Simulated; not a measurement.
# Cu3O: candidate structures, part 2 of 4

Aim: relax 2 candidate structures of Cu3O by the same steps and rank them by energy.

DFT PBE, scalar-relativistic, plane waves, PAW. The steps go on from the part before.

### Step 4. The relaxation (candidate A)

input.yaml

```yaml
crystal:
  lattice:
    - [3.9681210163, 0.0, 0.0]
    - [0.0, 3.9681210163, 0.0]
    - [0.0, 0.0, 3.9681210163]
  atoms:
    - { symbol: Cu, position: [0.5, 0.0, 0.0] }
    - { symbol: Cu, position: [0.0, 0.5, 0.0] }
    - { symbol: Cu, position: [0.0, 0.0, 0.5] }
    - { symbol: O, position: [0.0, 0.0, 0.0] }
basis:
  ecutwfc: 420
kpoints:
  mp_grid: { grid: [12, 12, 12] }
hamiltonian:
  xc: pbe
scf:
  occupations: { method: gaussian, width: 0.1 }
output:
  forces: true
  stress: true
  eigenvalues: true
relax:
  adjacent_minimum: "off"
  f_tol: 0.01
  max_steps: 80
  cell: { stress_tol: 0.05 }
```

On the command line:

```bash
$ dft run input.yaml --threads 1 --pin off --max-ram 2560MiB --backend cpu --events-out ev --progress --plain --runs-dir out
```

What it wrote:

```text
Warning: RAYON_NUM_THREADS=1 ignored (pool sized by the plan → 1); use --threads N
Engine: dft, x86_64-unknown-linux-gnu
Pseudopotentials: kind: paw
Pseudopotential: Cu, paw, valence charge 19, recommended cutoff 420 eV (normal), Cu.paw
Pseudopotential: O, paw, valence charge 6, recommended cutoff 420 eV (normal), O.paw
Functional definition: PBE
  parameter kappa = 0.804
  parameter beta = 0.06672455060314922
  exchange = pbe_x(kappa = kappa, mu = beta*pi^2/3)
  correlation = pbe_c(beta = beta)
Crystal: 4 atoms, lattice volume = 62.482 Å³
Basis set: ecut = 420 eV, 1213 PW (Γ), exchange–correlation on 54×54×54 points (8 copies of the dense FFT grid, shifted against one another)
Bands: 38, of which v1, the nominal top of the filled ones, is band 32 counted from 1 (31 counted from 0)
Symmetry: 48 space group operations
Space group: Pm-3m (ITA 221), of the structure as read, at distance tolerance 4.0e-5 Å
k-points: 84 of 1728
Non-local potential: Cu, projectors of the file, l = 0: 3, l = 1: 2, l = 2: 3, l = 3: 1
Non-local potential: O, projectors of the file, l = 0: 2, l = 1: 2, l = 2: 1
PAW form: soft (Blöchl's): semilocal exchange-correlation on the pseudo side does not see the compensation charge
PAW one-centre angular grid: Cu, 590 points (default); XC on 64 Gauss nodes
PAW one-centre angular grid: O, 110 points (default); XC on 64 Gauss nodes
Initial density: superposition of atomic densities (neutral atoms: chi_scale 0, normalization atom), corrected by the library's trained network
Initial wavefunctions: pseudopotential atomic-orbital guess
Functional: x = pbe(κ = 0.804, μ = 0.2195149727645171), c = pbe(β = 0.06672455060314922)
SCF iter   1: F=—  HF=-20439.708979 eV  |F-HF|=—  |Δ(HF+E_count)|=         —  Δρ=4.72e-3  dr2=9.91e-3  ethr=1.77e-3  ⟨swp⟩=5.8  Hψ=11492  notcnv=0  defer=3
preconditioner: auto → LDOS  [metal: Δε(μ)=0.012 eV  Ē_g=8.880 eV  σ=0.100 eV  W_gap=0.07  n_scr=18 (ndim 8)  ℏωp=29.3 eV  f_vac=0.145  D(μ)=1.36/eV (n_scr^D=6)  β→1.0]
SCF iter   2: F=—  HF=-20439.709000 eV  |F-HF|=—  |Δ(HF+E_count)|=   2.12e-5  Δρ=4.34e-3  dr2=6.95e-3  ethr=1.57e-5  ⟨swp⟩=2.0  Hψ=5551  notcnv=0  defer=3
SCF iter   3: F=—  HF=-20439.708933 eV  |F-HF|=—  |Δ(HF+E_count)|=   6.69e-5  Δρ=3.87e-3  dr2=5.34e-3  ethr=1.10e-5  ⟨swp⟩=2.0  Hψ=5351  notcnv=0  defer=3
SCF iter   4: F=—  HF=-20439.707804 eV  |F-HF|=—  |Δ(HF+E_count)|=   1.13e-3  Δρ=1.40e-3  dr2=6.97e-4  ethr=8.48e-6  ⟨swp⟩=2.4  Hψ=4047  notcnv=0  defer=3
SCF iter   5: F=—  HF=-20439.707652 eV  |F-HF|=—  |Δ(HF+E_count)|=   1.52e-4  Δρ=3.40e-4  dr2=4.08e-5  ethr=1.11e-6  ⟨swp⟩=2.0  Hψ=4085  notcnv=0  defer=3
SCF iter   6: F=—  HF=-20439.707290 eV  |F-HF|=—  |Δ(HF+E_count)|=   3.62e-4  Δρ=4.16e-5  dr2=6.81e-7  ethr=6.47e-8  ⟨swp⟩=2.0  Hψ=4645  notcnv=0  defer=3
SCF iter   7: F=-20439.707290 eV  HF=-20439.707290 eV  |F-HF|=1.65e-8  |Δ(HF+E_count)|=   1.06e-7  Δρ=6.51e-6  dr2=1.34e-8  ethr=1.59e-10  ⟨swp⟩=6.0  Hψ=13340  notcnv=0
SCF 1 converged in 7 iterations: F = -20439.707290 eV  dr2 = 1.34e-8
relax step   1: F+E_penalty+E_count = -20439.70728986 eV  Δ(F+E_penalty+E_count) = +0.000e0 eV  max|allowed force component| = 1.078e-28 eV/Å  Δτ_max = 0.0000 Å  P = +0.765 GPa  Ω = 62.482 Å³  (7 SCF iters, dr2 threshold 1.00e-7 eV, accepted)
Crystal: 4 atoms, lattice volume = 62.731 Å³
Basis set: ecut = 420 eV, 1237 PW (Γ), exchange–correlation on 54×54×54 points (8 copies of the dense FFT grid, shifted against one another)
Initial density: handed on by an earlier stage of this run
Initial wavefunctions: those handed on with the density
iter 1 solved again at ethr=6.47e-7 eV; its pass at ethr=3.10e-3 eV (dr2=4.08e-4 eV) is discarded
SCF iter   1: F=—  HF=-20439.708215 eV  |F-HF|=—  |Δ(HF+E_count)|=         —  Δρ=9.13e-4  dr2=3.87e-4  ethr=6.47e-7  ⟨swp⟩=2.0  Hψ=12694  notcnv=0
preconditioner: auto → LDOS  [metal: Δε(μ)=0.024 eV  Ē_g=8.842 eV  σ=0.100 eV  W_gap=0.13  n_scr=18 (ndim 8)  ℏωp=29.3 eV  f_vac=0.143  D(μ)=1.34/eV (n_scr^D=6)  β→1.0]
SCF iter   2: F=—  HF=-20439.708069 eV  |F-HF|=—  |Δ(HF+E_count)|=   1.46e-4  Δρ=1.93e-3  dr2=1.33e-3  ethr=6.15e-7  ⟨swp⟩=2.0  Hψ=5634  notcnv=0
SCF iter   3: F=—  HF=-20439.707812 eV  |F-HF|=—  |Δ(HF+E_count)|=   2.56e-4  Δρ=4.57e-4  dr2=7.74e-5  ethr=6.15e-7  ⟨swp⟩=2.0  Hψ=5650  notcnv=0
SCF iter   4: F=—  HF=-20439.707792 eV  |F-HF|=—  |Δ(HF+E_count)|=   2.10e-5  Δρ=4.59e-5  dr2=1.01e-6  ethr=1.23e-7  ⟨swp⟩=2.0  Hψ=4434  notcnv=0
SCF iter   5: F=-20439.707791 eV  HF=-20439.707791 eV  |F-HF|=4.25e-9  |Δ(HF+E_count)|=   5.75e-8  Δρ=4.04e-6  dr2=1.06e-8  ethr=6.35e-10  ⟨swp⟩=5.0  Hψ=12153  notcnv=0
SCF 2 converged in 5 iterations: F = -20439.707791 eV  dr2 = 1.06e-8
relax step   2: F+E_penalty+E_count = -20439.70779145 eV  Δ(F+E_penalty+E_count) = -5.016e-4 eV  max|allowed force component| = 1.859e-29 eV/Å  Δτ_max = 0.0000 Å  P = +0.460 GPa  Ω = 62.731 Å³  energy of the carried Pulay correction = -4.476e-4 eV  (5 SCF iters, dr2 threshold 4.00e-7 eV, accepted)
Crystal: 4 atoms, lattice volume = 63.108 Å³
iter 1 solved again at ethr=1.44e-6 eV; its pass at ethr=3.10e-3 eV (dr2=9.07e-4 eV) is discarded
SCF iter   1: F=—  HF=-20439.708172 eV  |F-HF|=—  |Δ(HF+E_count)|=         —  Δρ=1.36e-3  dr2=8.59e-4  ethr=1.44e-6  ⟨swp⟩=2.0  Hψ=12910  notcnv=0
preconditioner: auto → LDOS  [metal: Δε(μ)=0.038 eV  Ē_g=8.807 eV  σ=0.100 eV  W_gap=0.21  n_scr=18 (ndim 8)  ℏωp=29.2 eV  f_vac=0.145  D(μ)=1.31/eV (n_scr^D=6)  β→1.0]
SCF iter   2: F=—  HF=-20439.708635 eV  |F-HF|=—  |Δ(HF+E_count)|=   4.63e-4  Δρ=2.89e-3  dr2=3.04e-3  ethr=1.36e-6  ⟨swp⟩=2.0  Hψ=5638  notcnv=0  recentre
SCF iter   3: F=—  HF=-20439.708031 eV  |F-HF|=—  |Δ(HF+E_count)|=   6.04e-4  Δρ=5.64e-4  dr2=1.43e-4  ethr=1.36e-6  ⟨swp⟩=2.0  Hψ=5594  notcnv=0
SCF iter   4: F=—  HF=-20439.707659 eV  |F-HF|=—  |Δ(HF+E_count)|=   3.72e-4  Δρ=5.33e-5  dr2=1.33e-6  ethr=2.27e-7  ⟨swp⟩=2.0  Hψ=4411  notcnv=0
SCF iter   5: F=-20439.707660 eV  HF=-20439.707660 eV  |F-HF|=7.92e-8  |Δ(HF+E_count)|=   1.23e-6  Δρ=1.63e-5  dr2=1.32e-7  ethr=6.35e-10  ⟨swp⟩=5.2  Hψ=12974  notcnv=0
SCF 3 converged in 5 iterations: F = -20439.707660 eV  dr2 = 1.32e-7
relax step   3: F+E_penalty+E_count = -20439.70766033 eV  Δ(F+E_penalty+E_count) = +1.311e-4 eV  max|allowed force component| = 1.019e-29 eV/Å  Δτ_max = 0.0000 Å  P = +0.004 GPa  Ω = 63.108 Å³  energy of the carried Pulay correction = -1.124e-3 eV  (5 SCF iters, dr2 threshold 4.00e-7 eV, accepted)
Initial wavefunctions: pseudopotential atomic-orbital guess (no wavefunctions were taken with the density)
iter 1 solved again at ethr=6.32e-8 eV; its pass at ethr=3.10e-3 eV (dr2=3.98e-5 eV) is discarded
SCF iter   1: F=—  HF=-20439.708331 eV  |F-HF|=—  |Δ(HF+E_count)|=         —  Δρ=2.79e-4  dr2=2.29e-6  ethr=6.32e-8  ⟨swp⟩=3.0  Hψ=19108  notcnv=0
preconditioner: auto → LDOS  [metal: Δε(μ)=0.040 eV  Ē_g=8.798 eV  σ=0.100 eV  W_gap=0.22  n_scr=18 (ndim 8)  ℏωp=29.2 eV  f_vac=0.145  D(μ)=1.32/eV (n_scr^D=6)  β→1.0]
SCF iter   2: F=—  HF=-20439.708782 eV  |F-HF|=—  |Δ(HF+E_count)|=   4.51e-4  Δρ=3.96e-5  dr2=7.71e-7  ethr=3.64e-9  ⟨swp⟩=2.2  Hψ=5618  notcnv=0
SCF iter   3: F=—  HF=-20439.708781 eV  |F-HF|=—  |Δ(HF+E_count)|=   6.17e-7  Δρ=3.26e-5  dr2=3.60e-7  ethr=1.22e-9  ⟨swp⟩=2.0  Hψ=4835  notcnv=0
SCF iter   4: F=—  HF=-20439.708781 eV  |F-HF|=—  |Δ(HF+E_count)|=   3.79e-7  Δρ=1.39e-5  dr2=5.77e-8  ethr=5.71e-10  ⟨swp⟩=2.1  Hψ=4688  notcnv=0
SCF iter   5: F=—  HF=-20439.708782 eV  |F-HF|=—  |Δ(HF+E_count)|=   8.30e-7  Δρ=3.81e-6  dr2=4.96e-9  ethr=9.16e-11  ⟨swp⟩=2.4  Hψ=4274  notcnv=0
SCF iter   6: F=—  HF=-20439.708782 eV  |F-HF|=—  |Δ(HF+E_count)|=   6.91e-8  Δρ=5.08e-7  dr2=1.05e-10  ethr=7.87e-12  ⟨swp⟩=2.1  Hψ=4530  notcnv=0
SCF iter   7: F=-20439.708782 eV  HF=-20439.708782 eV  |F-HF|=2.91e-11  |Δ(HF+E_count)|=   1.30e-9  Δρ=6.65e-8  dr2=2.22e-12  ethr=1.00e-12  ⟨swp⟩=4.0  Hψ=10411  notcnv=0
SCF 4 converged in 7 iterations: F = -20439.708782 eV  dr2 = 2.22e-12
relax step   4: F+E_penalty+E_count = -20439.70878175 eV  Δ(F+E_penalty+E_count) = -1.121e-3 eV  max|allowed force component| = 2.189e-29 eV/Å  Δτ_max = 0.0000 Å  P = +0.027 GPa  Ω = 63.108 Å³  stress off target by 2.67e-2 GPa  SCF on the basis re-selected at this cell (its energy is not comparable with the rows above)  (7 SCF iters)
basis re-selected at this cell: Δ(F+E_penalty+E_count) = -1.121e-3 eV, ΔP = +0.022 GPa vs the last step (what re-selecting the basis moved, of the pressure what is left beyond the Pulay correction that the steps carried, after the strain that the cell walked since its last selection, with what the two solves' SCF thresholds leave and, on support functions, any second-order correction that the steps lacked; it is no measure of the basis error at this ecutwfc). This SCF's stress stands 2.67e-2 GPa from its target on what of the cell is left free (relax.cell.stress_tol is 5.00e-2 GPa) and its largest allowed force component is 2.19e-29 eV/Å (relax.f_tol is 1.00e-2 eV/Å): within both
SCF converged after 7 iterations
Free energy (F): -20439.708782 eV
Harris-Foulkes:  -20439.708782 eV  (|F-HF|=2.91e-11)
Internal energy: -20439.702187 eV  (E = F + TS)
E sigma→0 (E₀):  -20439.705484 eV
Entropy (-TS):   -0.006594 eV (-1.649 meV/atom)
Fermi energy:    9.908397 eV
--- Per-component energies (eV) ---
  E_band       = -1486.501846
  E_kinetic    = 1071.109726
  E_local      = -16281.655299  (includes V_loc(G=0)·N_el)
  E_nonlocal   = 1246.551691
  E_hartree    = 7171.569218
  E_xc         = -335.184564
  E_vxc        = -431.047555  (∫ρ·V_xc dr)
  E_paw        = -5170.168194  (= ΣΔE_a)
  E_vpaw       = -1434.602420  (= ΣTr[D̂ρ^β])
  E_aug_tail   = 0.003532  (compensation charges beyond the density's cutoff)
  E_ewald      = -8141.928297
  E_smearing   = -0.006594  (= −TS)
  E_closure    = -0.000000  (closes the sum)
  Σ components = -20439.708782   (vs F -20439.708782, Δ=0.00e0)
--- Forces (eV/Å), atoms counted from 1 ---
  atom   1  Cu    -0.00000000     0.00000000     0.00000000
  atom   2  Cu    -0.00000000     0.00000000     0.00000000
  atom   3  Cu     0.00000000    -0.00000000    -0.00000000
  atom   4  O     -0.00000000    -0.00000000    -0.00000000
  max |Σ_I F_I| component: 2.18e-29 eV/Å
--- Stress (GPa, compression-positive) ---
        0.026708       0.000000      -0.000000
        0.000000       0.026708       0.000000
       -0.000000       0.000000       0.026708
  P = ⅓ Tr σ = 0.0267 GPa (0.267 kbar)
--- Band table (eV; the first three rows and the last of 84) ---
  k-point 0: bands = ["-102.7713", "-102.7679", "-102.7679", "-60.2734", "-60.2734", "-60.2734", "-60.1218", "-60.1218", "-60.1218", "-60.1199", "-60.1199", "-60.1199", "-11.4286", "3.1832", "3.1832", "3.1832", "4.4366", "6.1022", "6.1022", "6.1022", "6.3756", "6.3756", "7.2581", "7.2581", "7.3138", "7.3138", "7.3138", "7.7823", "7.7923", "7.7923", "7.7923", "8.5419", "13.9185", "13.9185", "14.6373", "14.6373", "14.6373", "20.0238"]
  k-point 1: bands = ["-102.7712", "-102.7679", "-102.7679", "-60.2734", "-60.2734", "-60.2734", "-60.1218", "-60.1217", "-60.1217", "-60.1199", "-60.1199", "-60.1199", "-11.4186", "3.0159", "3.1652", "3.1652", "4.5313", "6.1086", "6.1363", "6.1363", "6.3787", "6.4011", "7.2586", "7.3074", "7.3079", "7.3119", "7.3119", "7.7680", "7.7835", "7.7835", "7.7923", "8.5979", "13.2679", "13.9568", "14.6901", "14.6901", "15.2853", "20.0883"]
  k-point 2: bands = ["-102.7711", "-102.7681", "-102.7679", "-60.2733", "-60.2733", "-60.2733", "-60.1220", "-60.1217", "-60.1217", "-60.1201", "-60.1201", "-60.1199", "-11.3909", "2.6349", "3.1174", "3.1174", "4.7524", "6.1262", "6.2285", "6.2285", "6.3836", "6.4742", "7.2599", "7.2895", "7.3078", "7.3078", "7.3943", "7.7259", "7.7581", "7.7581", "7.7924", "8.7537", "12.4231", "14.0736", "14.8461", "14.8461", "16.1607", "19.1998"]
  k-point 83: bands = ["-102.7690", "-102.7690", "-102.7690", "-60.2944", "-60.2617", "-60.2617", "-60.1307", "-60.1307", "-60.1307", "-60.1119", "-60.1119", "-60.1119", "-10.9659", "1.3972", "1.3972", "1.3972", "6.2719", "6.7610", "6.7610", "6.7610", "6.8100", "6.8100", "6.8100", "7.4684", "7.4684", "7.7371", "7.7371", "7.7371", "8.8022", "8.8022", "8.8022", "10.2997", "10.2997", "10.2997", "14.6271", "14.6271", "14.6271", "15.2374"]
--- Relaxed structure (3 steps of the walk, 3 accepted, 1 SCFs on fresh bases) ---
  F+E_penalty+E_count = -20439.70878175 eV   max|allowed force component| = 2.189e-29 eV/Å   (the final SCF, on the basis selected at the relaxed cell)
  cell:  # Å, volume = 63.1082 Å³
    - [3.981332956331962, 1.966053484895303e-34, 4.012354050806741e-35]
    - [1.966053484895303e-34, 3.981332956331962, -8.024708101613482e-36]
    - [4.012354050806741e-35, -8.024708101613482e-36, 3.981332956331962]
  atoms:
    - { symbol: Cu, position: [0.5, 2.4709907211502706e-35, 1.0743437917912718e-36] }
    - { symbol: Cu, position: [-1.3650485825587575e-35, 0.5, -7.014832993529028e-36] }
    - { symbol: Cu, position: [-7.583603236468606e-36, -1.7758270911756244e-35, 0.5] }
    - { symbol: O, position: [1.8706221316738314e-35, -3.349424762480977e-36, -1.2007371790547729e-36] }
```

It took 80 s on 1 thread of an x86-64 CPU, shared host; peak memory 0.46 GiB.

Relaxation path:

```csv
step,energy from step 1 (eV/cell),largest force component (eV/Å),pressure (GPa),volume (Å³)
1,0.0000,0.0000,0.77,62.48
2,-0.0005,0.0000,0.46,62.73
3,-0.0004,0.0000,0.00,63.11
4,-0.0015,0.0000,0.03,63.11
```

Step 1 is the start. Step 4 repeats the geometry before it on a plane-wave basis chosen anew for that cell, so its energy need not be comparable with the rows above.

|  | before | after | change |
| --- | --- | --- | --- |
| a (Å) | 3.968 | 3.981 | +0.3 % |
| b (Å) | 3.968 | 3.981 | +0.3 % |
| c (Å) | 3.968 | 3.981 | +0.3 % |
| volume (Å³/atom) | 15.62 | 15.78 | +1.0 % |
| shortest distance (Å) | 1.984 | 1.991 | +0.3 % |
| space group (0.01 Å) | Pm-3m | Pm-3m | same |

The run keeps the 48 symmetry operations of the start, so it could not have lowered the symmetry.

### Step 5. The same system, input altered

Edit input.yaml of step 4 so:

```diff
@@ -12,2 +12,3 @@
   ecutwfc: 420
+  ecutrho_ratio: 2
 kpoints:
@@ -18,6 +19,7 @@
   occupations: { method: gaussian, width: 0.1 }
+  max_iter: 50
 output:
   forces: true
+  eigenvalues: true
   stress: true
-  eigenvalues: true
 relax:
```

On the command line:

```bash
$ dft run input.yaml --threads 1 --pin off --max-ram 2560MiB --backend cpu --events-out ev --progress --plain --runs-dir out
```

What it wrote, shortened:

```text
Warning: basis.ecutrho_ratio = 2 (ecutrho = 840 eV) is below the records' recommended 1680 eV
settings of this run that can trade accuracy for cost: basis.ecutrho_ratio < 4. Do not mix this run's numbers with those of runs without the same settings; the input reference describes each key
Warning: RAYON_NUM_THREADS=1 ignored (pool sized by the plan → 1); use --threads N
[...]
Pseudopotentials: kind: paw
Pseudopotential: Cu, paw, valence charge 19, recommended cutoff 420 eV (normal), Cu.paw
[...]
    - [-4.9753190230003596e-34, 0.0, 4.000028798963659]
  atoms:
    - { symbol: Cu, position: [0.5, 6.269112011059522e-35, -4.802948738834713e-36] }
    - { symbol: Cu, position: [-2.022294161954189e-36, 0.5, -7.583603007299759e-37] }
    - { symbol: Cu, position: [-6.066882568864981e-36, -2.628982459577489e-35, 0.5] }
    - { symbol: O, position: [-6.066882545116376e-36, -1.820064773851722e-35, 2.2750809784679615e-36] }
settings of this run that can trade accuracy for cost: basis.ecutrho_ratio < 4. Do not mix this run's numbers with those of runs without the same settings; the input reference describes each key
```

It took 3.4 min on 1 thread of an x86-64 CPU, shared host; peak memory 0.48 GiB.

### Step 6. A look at that input

This run ends as converged, with warnings (cutoff below recommended). Its log warns: «basis.ecutrho_ratio = 2 (ecutrho = 840 eV) is below the records' recommended 1680 eV»

In the input, basis.ecutrho_ratio is 2. The grid or cutoff for the density and potential is too coarse for the wavefunction basis: a density holds Fourier components up to twice the waves' wavevector.

To undo it: delete basis.ecutrho_ratio (the default then holds).

| run | ending | energy change | pressure (GPa) | gap (eV) | force (eV/Å) | cycles | time |
| --- | --- | --- | --- | --- | --- | --- | --- |
| step 4 | converged | 0 | 0.0 | 0.00 | 0.00 | - | 80 s |
| altered | converged | -12.6 meV/atom | 0.0 | 0.00 | 0.00 | - | 3.4 min |

Changing the numerical grids moves the energy by -12.6 meV/atom, and the final volume goes from 63.11 to 64.00 Å³. The log warns that the cutoff is under what these potentials recommend, so the shift holds truncation error. Cost: 3.4 min against 80 s.

### Step 7. Candidate B: Cu3Pd type (P4/mmm, No. 123)

The structure is tetragonal, space group P4/mmm (No. 123). Conventional cell: a = 3.539 Å, b = 3.539 Å, c = 3.503 Å, α = 90.00°, β = 90.00°, γ = 90.00°. Cu (site symmetry mmm) has 8 Cu at 2.49 to 2.50 Å and 4 O at 2.49 Å as nearest neighbours. Cu (site symmetry 4/mmm) has 8 Cu at 2.49 Å and 4 O at 2.50 Å as nearest neighbours. Around O (site symmetry 4/mmm) lie 12 Cu at 2.49 to 2.50 Å.

```
Cu O
1.0
     3.53889    0.00000    0.00000
     0.00000    3.53889    0.00000
     0.00000    0.00000    3.50251
Cu O
3 1
Direct
  0.00000 0.50000 0.50000
  0.50000 0.00000 0.50000
  0.50000 0.50000 0.00000
  0.00000 0.00000 0.00000
```

### Step 8. A first look at the start (candidate B)

input.yaml

```yaml
crystal:
  lattice:
    - [3.5388856662, 0.0, 0.0]
    - [0.0, 3.5388856662, 0.0]
    - [0.0, 0.0, 3.5025108609]
  atoms:
    - { symbol: Cu, position: [0.0, 0.5, 0.5], spin: 1.0 }
    - { symbol: Cu, position: [0.5, 0.0, 0.5], spin: 1.0 }
    - { symbol: Cu, position: [0.5, 0.5, 0.0], spin: 1.0 }
    - { symbol: O, position: [0.0, 0.0, 0.0] }
basis:
  ecutwfc: 420
kpoints:
  mp_grid: { grid: [6, 6, 6] }
hamiltonian:
  xc: pbe
scf:
  occupations: { method: gaussian, width: 0.1 }
  lower_state_search: "off"
output:
  forces: true
  stress: true
  eigenvalues: true
  populations: true
magnetization:
  spin_polarized: true
```

On the command line:

```bash
$ dft run input.yaml --threads 1 --pin off --max-ram 2560MiB --backend cpu --events-out ev --progress --plain --runs-dir out
```

What it wrote, shortened:

```text
[...]
SCF converged after 18 iterations
Magnetization: 0.0000 μB (31.5000 up, 31.5000 down)
Absolute magnetization: 0.0000 μB (∫|ρ↑−ρ↓|, with the PAW one-centre terms)
Spin contamination: 0.0000 ħ² per cell (⟨S²⟩ above its minimum at these occupations)
[...]
        2.267800       0.000000       0.000000
        0.000000       2.267800       0.000000
        0.000000       0.000000       2.198419
  P = ⅓ Tr σ = 2.2447 GPa (22.447 kbar)
--- Band table (eV; the first three rows and the last of 80) ---
[...]
--- Löwdin populations: 4 sites ---
  site symbol       q [e]    m [muB]
     0     Cu     18.5773     0.0000
     1     Cu     18.5773     0.0000
     2     Cu     18.5917     0.0000
     3      O      6.8617     0.0000
  spilling = 0.006222 (of n_electrons = 63.000000)
```

Wall time 25 s (1 thread of an x86-64 CPU, shared host); peak memory 0.41 GiB.

Site by site:

| atom | Löwdin electrons |
| --- | --- |
| Cu1 | 18.58 |
| Cu2 | 18.58 |
| Cu3 | 18.59 |
| O4 | 6.86 |

The Löwdin counts miss 0.39 of the 63 electrons, which the atomic orbitals do not span, so they are no charges.

From the probe: pressure 2.2 GPa, largest force 0.00 eV/Å, gap on this mesh none (metal). The gap decides the next run's mesh: 14×14×14 points.

(Continued in part 3 of 4.)
